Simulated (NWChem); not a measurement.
```json
[
 {"": "A", "SMILES": "ClC(Br)Br", "formula": "CHBr2Cl", "geometry optimised at": "PBE0/def2-SVP"},
 {"": "B", "SMILES": "Cl/C=C/Cl", "formula": "C2H2Cl2", "geometry optimised at": "PBE0/def2-SVP"},
 {"": "C", "SMILES": "O=S(F)F", "formula": "SOF2", "geometry optimised at": "PBE0/def2-SVP"},
 {"": "D", "SMILES": "BrCl", "formula": "BrCl", "geometry optimised at": "PBE0/def2-SVP"}
]
```

### Question
Rank by dipole moment, lowest first, as NWChem gives it at B3LYP/def2-TZVPD.

### Answer
B (0.00 D), D (0.48 D), A (0.93 D), C (1.72 D)
